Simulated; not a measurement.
# NaFeAs: the cost of one run

Method: DFT PBE, scalar-relativistic, plane waves, PAW.

## 1. The structure to begin with

Symmetry: P4/nmm, No. 129, tetragonal system. The conventional cell has a = 3.947 Å, b = 3.947 Å, c = 7.004 Å, α = 90.00°, β = 90.00°, γ = 90.00°. Around Na (site symmetry 4mm) lie 5 As at 3.00 to 3.21 Å and 4 Fe at 3.14 Å. Around Fe (site symmetry -4m2) lie 4 As at 2.39 Å. As (site symmetry 4mm) is surrounded by 4 Fe at 2.39 Å and 5 Na at 3.00 to 3.21 Å.

As a file:

```cif
data_structure
_symmetry_space_group_name_H-M 'P 1'
_symmetry_Int_Tables_number 1
_cell_length_a 3.9466
_cell_length_b 3.9466
_cell_length_c 14.0084
_cell_angle_alpha 90.000
_cell_angle_beta 90.000
_cell_angle_gamma 90.000
_cell_volume 218.19
loop_
_atom_site_label
_atom_site_type_symbol
_atom_site_fract_x
_atom_site_fract_y
_atom_site_fract_z
_atom_site_occupancy
Na1 Na 0.50000 0.00000 0.32550 1
Na2 Na 0.00000 0.50000 0.17450 1
Fe1 Fe 0.00000 0.00000 0.00000 1
Fe2 Fe 0.50000 0.50000 0.00000 1
As1 As 0.50000 0.00000 0.09645 1
As2 As 0.00000 0.50000 0.40355 1
Na3 Na 0.50000 0.00000 0.82550 1
Na4 Na 0.00000 0.50000 0.67450 1
Fe3 Fe 0.00000 0.00000 0.50000 1
Fe4 Fe 0.50000 0.50000 0.50000 1
As3 As 0.50000 0.00000 0.59645 1
As4 As 0.00000 0.50000 0.90355 1
```

An earlier run at PBE left this cell at 18.182 Å³/atom and -0.01 GPa (10×10×4 mesh). The large moments point both ways and cancel.

## 2. Field gradients and densities at the nuclei

Contents of input.yaml:

```yaml
crystal:
  lattice:
    - [3.9465816826, 0.0, 0.0]
    - [0.0, 3.9465816826, 0.0]
    - [0.0, 0.0, 14.0083864922]
  atoms:
    - { symbol: Na, position: [0.5, 0.0, 0.3255037895] }
    - { symbol: Na, position: [0.0, 0.5, 0.1744962105] }
    - { symbol: Fe, position: [0.0, 0.0, 0.0], spin: 1.92 }
    - { symbol: Fe, position: [0.5, 0.5, 0.0], spin: -1.92 }
    - { symbol: As, position: [0.5, 0.0, 0.0964452397] }
    - { symbol: As, position: [0.0, 0.5, 0.4035547603] }
    - { symbol: Na, position: [0.5, 0.0, 0.8255037895] }
    - { symbol: Na, position: [0.0, 0.5, 0.6744962105] }
    - { symbol: Fe, position: [0.0, 0.0, 0.5], spin: -1.92 }
    - { symbol: Fe, position: [0.5, 0.5, 0.5], spin: 1.92 }
    - { symbol: As, position: [0.5, 0.0, 0.5964452397] }
    - { symbol: As, position: [0.0, 0.5, 0.9035547603] }
basis:
  ecutwfc: 420
  ecutrho_ratio: 4
kpoints:
  mp_grid: { grid: [10, 10, 4] }
hamiltonian:
  xc: pbe
scf:
  occupations: { method: gaussian, width: 0.05 }
  lower_state_search: "off"
output:
  forces: true
  stress: true
  eigenvalues: true
  populations: true
  efg:
    contact_densities: true
    quadrupole_moments_barn: { Fe: 0.16, As: 0.311, Na: 0.104 }
magnetization:
  spin_polarized: true
checkpoint:
  read: start.run
  write: ck
  compress: false
  write_wavefunctions: false
  write_every: 100000
```

The run starts from a saved state of the same cell, the folder start.run.

Run with:

```sh
> dft run input.yaml --threads 4 --pin off --max-ram 10240MiB --backend cpu --events-out ev --progress --plain --runs-dir out
```

**Question.** How long does this run take on 4 threads of Intel Xeon 6975P-C (Granite Rapids), shared host, and how much memory does it need?

About 19 s, with a peak of 2 GiB.
